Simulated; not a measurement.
# Al: further runs on a relaxed guess, part 3 of 4

The task, for Al: compute bands, density of states and charges, tighten the relaxation, compute its phonons and get its elastic tensor.

DFT PBE, scalar-relativistic, plane waves, PAW.

## (6) Force constants and dispersion

The input, input.yaml:

```yaml
crystal:
  lattice:
    - [2.8663738117, 0.0, 0.0]
    - [-1.4331869059, 2.4823525377, 0.0]
    - [0.0, 0.0, 11.6512332772]
  atoms:
    - { symbol: Al, position: [0.6666666667, 0.3333333333, 0.8013751229] }
    - { symbol: Al, position: [0.0, 0.0, 0.0] }
    - { symbol: Al, position: [0.3333333333, 0.6666666667, 0.1986248771] }
    - { symbol: Al, position: [0.6666666667, 0.3333333333, 0.3989012411] }
    - { symbol: Al, position: [0.3333333333, 0.6666666667, 0.6010987589] }
basis:
  ecutwfc: 420
kpoints:
  mp_grid: { grid: [18, 18, 4] }
hamiltonian:
  xc: pbe
scf:
  occupations: { method: fermi_dirac, width: 0.15 }
output:
  eigenvalues: true
phonons:
  method: dfpt
  eigenvectors: true
  qmesh: [3, 3, 1]
  temperatures: { t_max: 1000, t_step: 100 }
  qpath:
    path:
      - [[0.0, 0.0, 0.0], [0.5, 0.0, 0.0], [0.33333333, 0.33333333, 0.0], [0.0, 0.0, 0.0], [0.0, 0.0, 0.5], [0.5, 0.0, 0.5], [0.33333333, 0.33333333, 0.5], [0.0, 0.0, 0.5]]
      - [[0.5, 0.0, 0.5], [0.5, 0.0, 0.0]]
      - [[0.33333333, 0.33333333, 0.5], [0.33333333, 0.33333333, 0.0]]
    npoints: 8
```

Started as:

```sh
> dft run input.yaml --threads 1 --pin off --max-ram 2048MiB --backend cpu --events-out ev --progress --plain --runs-dir out
```

Log:

```text
Warning: RAYON_NUM_THREADS=1 ignored (pool sized by the plan → 1); use --threads N
Engine: dft, aarch64-unknown-linux-gnu
Pseudopotentials: kind: paw
Pseudopotential: Al, paw, valence charge 3, recommended cutoff 420 eV (normal), Al.paw
Functional definition: PBE
  parameter kappa = 0.804
  parameter beta = 0.06672455060314922
  exchange = pbe_x(kappa = kappa, mu = beta*pi^2/3)
  correlation = pbe_c(beta = beta)
Crystal: 5 atoms, lattice volume = 82.903 Å³
Basis set: ecut = 420 eV, 1611 PW (Γ), exchange–correlation on 40×40×160 points (8 copies of the dense FFT grid, shifted against one another)
Bands: 13, of which v1, the nominal top of the filled ones, is band 8 counted from 1 (7 counted from 0)
Symmetry: 12 space group operations
k-points: 138 of 1296
Non-local potential: Al, projectors of the file, l = 0: 2, l = 1: 2, l = 2: 1
PAW form: soft (Blöchl's): semilocal exchange-correlation on the pseudo side does not see the compensation charge
PAW one-centre angular grid: Al, 110 points (default); XC on 64 Gauss nodes
Initial density: superposition of atomic densities (neutral atoms: chi_scale 0, normalization atom), corrected by the library's trained network
Initial wavefunctions: pseudopotential atomic-orbital guess
Functional: x = pbe(κ = 0.804, μ = 0.2195149727645171), c = pbe(β = 0.06672455060314922)
SCF iter   1: F=—  HF=-2687.534074 eV  |F-HF|=—  |Δ(HF+E_count)|=         —  Δρ=1.17e-3  dr2=4.74e-3  ethr=1.77e-3  ⟨swp⟩=8.3  Hψ=32375  notcnv=0  defer=22
automatic band count: the SCF goes on with 18 bands, as 13 were too few: the levels above may hold too much charge
preconditioner: auto → none  [metal: Δε(μ)=0.012 eV  Ē_g=9.036 eV  σ=0.150 eV  W_gap=0.02  n_scr=6 (ndim 8)  ℏωp=15.8 eV  f_vac=0.000  D(μ)=2.06/eV (n_scr^D=6)  sad-step TF]
SCF iter   2: F=—  HF=-2687.534040 eV  |F-HF|=—  |Δ(HF+E_count)|=   3.40e-5  Δρ=7.54e-4  dr2=3.49e-3  ethr=3.16e-5  ⟨swp⟩=1.0  Hψ=3592  notcnv=0  defer=22
SCF iter   3: F=—  HF=-2687.534354 eV  |F-HF|=—  |Δ(HF+E_count)|=   3.14e-4  Δρ=6.24e-4  dr2=8.95e-3  ethr=2.33e-5  ⟨swp⟩=1.0  Hψ=2295  notcnv=0  defer=22  recentre
SCF iter   4: F=—  HF=-2687.533864 eV  |F-HF|=—  |Δ(HF+E_count)|=   4.91e-4  Δρ=3.47e-4  dr2=8.59e-4  ethr=2.33e-5  ⟨swp⟩=1.0  Hψ=2294  notcnv=0  defer=22
SCF iter   5: F=—  HF=-2687.533809 eV  |F-HF|=—  |Δ(HF+E_count)|=   5.51e-5  Δρ=8.25e-5  dr2=3.42e-5  ethr=5.73e-6  ⟨swp⟩=1.0  Hψ=2290  notcnv=0  defer=22
SCF iter   6: F=—  HF=-2687.533806 eV  |F-HF|=—  |Δ(HF+E_count)|=   2.70e-6  Δρ=1.25e-5  dr2=1.00e-6  ethr=2.28e-7  ⟨swp⟩=1.0  Hψ=2290  notcnv=0  defer=22
SCF iter   7: F=—  HF=-2687.533806 eV  |F-HF|=—  |Δ(HF+E_count)|=   2.27e-7  Δρ=4.14e-6  dr2=1.01e-7  ethr=6.69e-9  ⟨swp⟩=1.1  Hψ=2466  notcnv=0  defer=21
SCF iter   8: F=—  HF=-2687.533806 eV  |F-HF|=—  |Δ(HF+E_count)|=   1.69e-8  Δρ=1.37e-6  dr2=1.99e-9  ethr=6.72e-10  ⟨swp⟩=1.6  Hψ=2515  notcnv=0  defer=21
SCF iter   9: F=—  HF=-2687.533806 eV  |F-HF|=—  |Δ(HF+E_count)|=  7.73e-11  Δρ=5.29e-7  dr2=1.69e-10  ethr=1.33e-11  ⟨swp⟩=1.5  Hψ=2497  notcnv=0  defer=21
SCF iter  10: F=-2687.533806 eV  HF=-2687.533806 eV  |F-HF|=4.55e-13  |Δ(HF+E_count)|=  6.87e-11  Δρ=4.25e-8  dr2=1.19e-12  ethr=1.00e-12  ⟨swp⟩=7.4  Hψ=11909  notcnv=0
SCF 1 converged in 10 iterations: F = -2687.533806 eV  dr2 = 1.19e-12
phonons: the bands overlap, so this run is a metal and interpolates without the dipole-dipole term. If the crystal is really an insulator or semiconductor, its LO-TO splitting is missing
NSCF: frozen V_eff on 138 k-points
NSCF: frozen V_eff on 353 k-points
DFPT response loops at q = (0, 0, 0) (fractional): preconditioner auto → Kerker (q_TF=auto, 2.052 Å⁻¹) (partly filled bands, converged f_vac=0.000); β = 1.00, the filter's whole step (`scf.mixing.beta` (0.50) is not read by the response loops under this deck's `scf.mixing.preconditioner`; to damp them name `kerker` or `kerker_dos`, under which they read `scf.mixing.beta`, and type it under 1.00, their step now; both keys bind the ground state too); Broyden in place of MSR1
NSCF: frozen V_eff on 1368 k-points
DFPT response loops at q = (0, 0.3333333333333333, 0) (fractional): mixed as the last ones told, above
phonons.qmesh, q = [0.0000, 0.3333, 0.0000]: its response loops start from zero, take more passes and end by a threshold: the memory limit or budget leaves too little room for the subspace of the ground state's own states beside the solves, or none could be made (phonons.method)
```

Wall time 15 min (1 thread of Arm Neoverse V1, shared host).

The run hit its time limit, so its numbers aren't used.

## (7) Linear response at Γ

input.yaml, as its differences from that of step 6:

```diff
@@ -24,9 +24 @@
   eigenvectors: true
-  qmesh: [3, 3, 1]
-  temperatures: { t_max: 1000, t_step: 100 }
-  qpath:
-    path:
-      - [[0.0, 0.0, 0.0], [0.5, 0.0, 0.0], [0.33333333, 0.33333333, 0.0], [0.0, 0.0, 0.0], [0.0, 0.0, 0.5], [0.5, 0.0, 0.5], [0.33333333, 0.33333333, 0.5], [0.0, 0.0, 0.5]]
-      - [[0.5, 0.0, 0.5], [0.5, 0.0, 0.0]]
-      - [[0.33333333, 0.33333333, 0.5], [0.33333333, 0.33333333, 0.0]]
-    npoints: 8
```

Started as:

```sh
> dft run input.yaml --threads 1 --pin off --max-ram 2048MiB --backend cpu --events-out ev --progress --plain --runs-dir out
```

Log:

```text
Warning: RAYON_NUM_THREADS=1 ignored (pool sized by the plan → 1); use --threads N
[... 8 set-up lines as earlier in the session ...]
Crystal: 5 atoms, lattice volume = 82.903 Å³
Basis set: ecut = 420 eV, 1611 PW (Γ), exchange–correlation on 40×40×160 points (8 copies of the dense FFT grid, shifted against one another)
Bands: 13, of which v1, the nominal top of the filled ones, is band 8 counted from 1 (7 counted from 0)
[... 1 set-up line as earlier in the session ...]
k-points: 353 of 1296 (irreducible under 2 space group operations, time reversal used)
[... 6 set-up lines as earlier in the session ...]
SCF iter   1: F=—  HF=-2687.534077 eV  |F-HF|=—  |Δ(HF+E_count)|=         —  Δρ=1.17e-3  dr2=4.77e-3  ethr=1.77e-3  ⟨swp⟩=8.2  Hψ=81657  notcnv=0  defer=41
automatic band count: the SCF goes on with 18 bands, as 13 were too few: the levels above may hold too much charge
preconditioner: auto → none  [metal: Δε(μ)=0.012 eV  Ē_g=9.036 eV  σ=0.150 eV  W_gap=0.02  n_scr=6 (ndim 8)  ℏωp=15.8 eV  f_vac=0.000  D(μ)=2.06/eV (n_scr^D=6)  sad-step TF]
SCF iter   2: F=—  HF=-2687.534040 eV  |F-HF|=—  |Δ(HF+E_count)|=   3.69e-5  Δρ=7.54e-4  dr2=3.49e-3  ethr=3.18e-5  ⟨swp⟩=1.0  Hψ=9183  notcnv=0  defer=40
SCF iter   3: F=—  HF=-2687.534333 eV  |F-HF|=—  |Δ(HF+E_count)|=   2.93e-4  Δρ=6.12e-4  dr2=8.62e-3  ethr=2.33e-5  ⟨swp⟩=1.0  Hψ=5912  notcnv=0  defer=40  recentre
SCF iter   4: F=—  HF=-2687.533864 eV  |F-HF|=—  |Δ(HF+E_count)|=   4.69e-4  Δρ=3.47e-4  dr2=8.62e-4  ethr=2.33e-5  ⟨swp⟩=1.0  Hψ=5910  notcnv=0  defer=40
SCF iter   5: F=—  HF=-2687.533809 eV  |F-HF|=—  |Δ(HF+E_count)|=   5.52e-5  Δρ=8.22e-5  dr2=3.49e-5  ethr=5.75e-6  ⟨swp⟩=1.0  Hψ=5899  notcnv=0  defer=40
SCF iter   6: F=—  HF=-2687.533806 eV  |F-HF|=—  |Δ(HF+E_count)|=   2.83e-6  Δρ=1.31e-5  dr2=1.01e-6  ethr=2.33e-7  ⟨swp⟩=1.0  Hψ=5899  notcnv=0  defer=40
SCF iter   7: F=—  HF=-2687.533806 eV  |F-HF|=—  |Δ(HF+E_count)|=   2.97e-7  Δρ=4.54e-6  dr2=1.26e-7  ethr=6.76e-9  ⟨swp⟩=1.5  Hψ=6811  notcnv=0  defer=39
SCF iter   8: F=—  HF=-2687.533806 eV  |F-HF|=—  |Δ(HF+E_count)|=   2.20e-8  Δρ=1.31e-6  dr2=1.43e-9  ethr=8.37e-10  ⟨swp⟩=1.5  Hψ=6519  notcnv=0  defer=39
SCF iter   9: F=—  HF=-2687.533806 eV  |F-HF|=—  |Δ(HF+E_count)|=  3.32e-11  Δρ=4.77e-7  dr2=1.30e-10  ethr=9.56e-12  ⟨swp⟩=1.7  Hψ=6597  notcnv=0  defer=39
SCF iter  10: F=-2687.533806 eV  HF=-2687.533806 eV  |F-HF|=0.00e0  |Δ(HF+E_count)|=  5.91e-11  Δρ=3.88e-8  dr2=8.21e-13  ethr=1.00e-12  ⟨swp⟩=6.7  Hψ=28740  notcnv=0
SCF 1 converged in 10 iterations: F = -2687.533806 eV  dr2 = 8.21e-13
DFPT response loops at Γ: preconditioner auto → Kerker (q_TF=auto, 2.052 Å⁻¹) (partly filled bands, converged f_vac=0.000); β = 1.00, the filter's whole step (`scf.mixing.beta` (0.50) is not read by the response loops under this deck's `scf.mixing.preconditioner`; to damp them name `kerker` or `kerker_dos`, under which they read `scf.mixing.beta`, and type it under 1.00, their step now; both keys bind the ground state too); Broyden in place of MSR1
SCF converged after 10 iterations
Free energy (F): -2687.533806 eV
Harris-Foulkes:  -2687.533806 eV  (|F-HF|=0.00e0)
Internal energy: -2687.381584 eV  (E = F + TS)
E sigma→0 (E₀):  -2687.457695 eV
Entropy (-TS):   -0.152222 eV (-30.444 meV/atom)
Fermi energy:    7.882199 eV
--- Per-component energies (eV) ---
  E_band       = 52.395204
  E_kinetic    = 113.477605
  E_local      = 48.986950  (includes V_loc(G=0)·N_el)
  E_nonlocal   = 51.692815
  E_hartree    = 0.536320
  E_xc         = -198.500285
  E_vxc        = -144.565085  (∫ρ·V_xc dr)
  E_paw        = -2336.642558  (= ΣΔE_a)
  E_vpaw       = -18.269712  (= ΣTr[D̂ρ^β])
  E_aug_tail   = -0.000011  (compensation charges beyond the density's cutoff)
  E_ewald      = -366.932421
  E_smearing   = -0.152222  (= −TS)
  E_closure    = 0.000000  (closes the sum)
  Σ components = -2687.533806   (vs F -2687.533806, Δ=0.00e0)
--- Band table (eV; the first three rows and the last of 353) ---
  k-point 0: bands = ["-3.2033", "-2.1214", "-2.1079", "1.0704", "1.1178", "6.2854", "6.3262", "13.2881", "13.2886", "18.4491", "18.4491", "18.5858", "18.5858", "19.2900", "19.2900", "19.3125", "19.3125", "19.4477"]
  k-point 1: bands = ["-3.1358", "-2.5878", "-1.5078", "0.0986", "2.2129", "4.8286", "7.8969", "11.3969", "15.2512", "18.5024", "18.5024", "18.6346", "18.6346", "18.9405", "18.9405", "19.1411", "19.1424", "19.1424"]
  k-point 2: bands = ["-2.9628", "-2.8962", "-0.7749", "-0.7637", "3.3495", "3.5721", "9.5922", "9.6002", "17.2150", "17.2736", "18.6313", "18.6313", "18.7004", "18.7004", "18.7252", "18.7252", "18.9494", "18.9494"]
  k-point 352: bands = ["1.3106", "1.8405", "2.8798", "4.4127", "6.1762", "6.4020", "7.2212", "7.5141", "7.8898", "8.1348", "8.9203", "9.6885", "9.7647", "10.7154", "11.7926", "12.3405", "12.8406", "14.2164"]
--- Phonons (Γ-DFPT): 6 representative perturbations + reference, on 353 of 1296 k-points (Σ response iterations 18) ---
  k mesh reduced under 2 symmetry operations, with k and −k counted as one. Each operation leaves every solved perturbation unchanged. A smaller set is not used because it would not reduce the number of displacements times k-points to solve
  ASR residual: 1.035e-4 → 0.000e0 eV/Å²; symmetrization residual: 5.958e-6 eV/Å²
  ASR residual per site (eV/Å²): 3.05e-5 1.03e-4 3.05e-5 4.19e-5 4.19e-5
  Γ frequencies (cm⁻¹): 0.00 0.00 0.00 76.34 76.34 84.84 84.84 136.35 136.35 137.10 137.10 182.20 183.65 300.43 310.86
  non-analytic LO–TO correction: not included (Born effective charges unavailable; polar crystals: no LO–TO splitting at Γ)
```

Wall time 3.8 min (1 thread of Arm Neoverse V1, shared host); peak memory 1.4 GiB.

The optical modes at Γ, the three translations left out (i: imaginary):

| cm⁻¹ | THz | modes |
| --- | --- | --- |
| 76 | 2.29 | 2 |
| 85 | 2.54 | 2 |
| 136 | 4.09 | 2 |
| 137 | 4.11 | 2 |
| 182 | 5.46 | 1 |
| 184 | 5.51 | 1 |
| 300 | 9.01 | 1 |
| 311 | 9.32 | 1 |

Displacements in the lowest optical mode (76 cm⁻¹), eigenvector over the root of the mass, scaled so that the longest move is 1. It is one member of a degenerate level, so its direction within the level is arbitrary.

| atom | x | y | z |
| --- | --- | --- | --- |
| Al1 | 0.02 | 1.00 | 0.00 |
| Al2 | 0.00 | 0.00 | 0.00 |
| Al3 | -0.02 | -1.00 | 0.00 |
| Al4 | -0.02 | -0.77 | 0.00 |
| Al5 | 0.02 | 0.77 | 0.00 |

Displacements in the highest mode (311 cm⁻¹), eigenvector over the root of the mass, scaled so that the longest move is 1.

| atom | x | y | z |
| --- | --- | --- | --- |
| Al1 | 0.00 | 0.00 | 0.78 |
| Al2 | 0.00 | 0.00 | -1.00 |
| Al3 | 0.00 | 0.00 | 0.78 |
| Al4 | 0.00 | 0.00 | -0.28 |
| Al5 | 0.00 | 0.00 | -0.28 |

[end of part 3 of 4]
